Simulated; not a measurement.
# NaTlS2: a single-point run

Wanted: a converged single-point run for NaTlS2, and a check of what comes out. The structure is shown as the input types it. The cell is built on a prototype (ordering on wurtzite) and needn't be the phase found in nature.

Method: density functional or hybrid calculation with the settings of its input, plane waves (as first typed).

3 further runs of the same task are left out: 2 for a known fault of the program, 1 that didn't finish.

## Step 1: The system as given

Symmetry: P3m1, No. 156, trigonal system. Conventional cell: a = 4.231 Å, b = 4.231 Å, c = 7.336 Å, α = 90.00°, β = 90.00°, γ = 120.00°. Na (site symmetry 3m) has 4 S at 2.63 to 2.85 Å as nearest neighbours. Tl (site symmetry 3m) is surrounded by 4 S at 2.39 to 2.69 Å. S (site symmetry 3m) is surrounded by 3 Tl at 2.69 Å and 1 Na at 2.85 Å. Around S (site symmetry 3m) lie 1 Tl at 2.39 Å and 3 Na at 2.63 Å.

Coordinates:

```xyz
4
Lattice="4.2311 0.0000 0.0000 -2.1156 3.6643 0.0000 0.0000 0.0000 7.3362" Properties=species:S:1:pos:R:3 pbc="T T T"
Na    0.0000    2.4428   -0.0843
Tl    2.1156    1.2214    3.8853
S     0.0000    2.4428    2.7608
S     2.1156    1.2214    6.2766
```

## Step 2: Running it

Contents of input.yaml:

```yaml
crystal:
  lattice:
    - [4.2311230403, 0.0, 0.0]
    - [-2.1155615201, 3.6642600395, 0.0]
    - [0.0, 0.0, 7.336196124]
  atoms:
    - { symbol: Na, position: [0.3333333333, 0.6666666667, -0.011488165] }
    - { symbol: Tl, position: [0.6666666667, 0.3333333333, 0.5296057462] }
    - { symbol: S, position: [0.3333333333, 0.6666666667, 0.3763231478] }
    - { symbol: S, position: [0.6666666667, 0.3333333333, 0.8555592712] }
kpoints:
  mp_grid: { grid: [1, 1, 1] }
hamiltonian:
  xc: pbesol
scf:
  occupations: { method: fermi_dirac, width: 0.02 }
  n_extra_bands: 5
output:
  forces: true
  stress: true
  eigenvalues: true
```

Launch:

```sh
dft run input.yaml --threads 4 --pin off --max-ram 3686MiB --backend cpu --events-out ev --progress --plain --runs-dir out
```

What happens when this is run?

The run converged and reported no error. It gives a pressure of 15 GPa and a largest force of 2.4 eV/Å, which is large; a structure far from rest gives such values too, whatever the setting.

The suspect setting: kpoints.mp_grid.grid is [1, 1, 1]. The zone is sampled at a single point, which suits only large cells or molecules.

Run again and compare: set kpoints.mp_grid.grid to [6, 6, 2].

Of two timed runs behind this (inputs of 4 atoms), the shorter took 0.7 s of wall time and the longer 1.3 s, on 4 threads (processor not recorded). Of these: PBEsol single point, 1.3 s. The program was a development build.
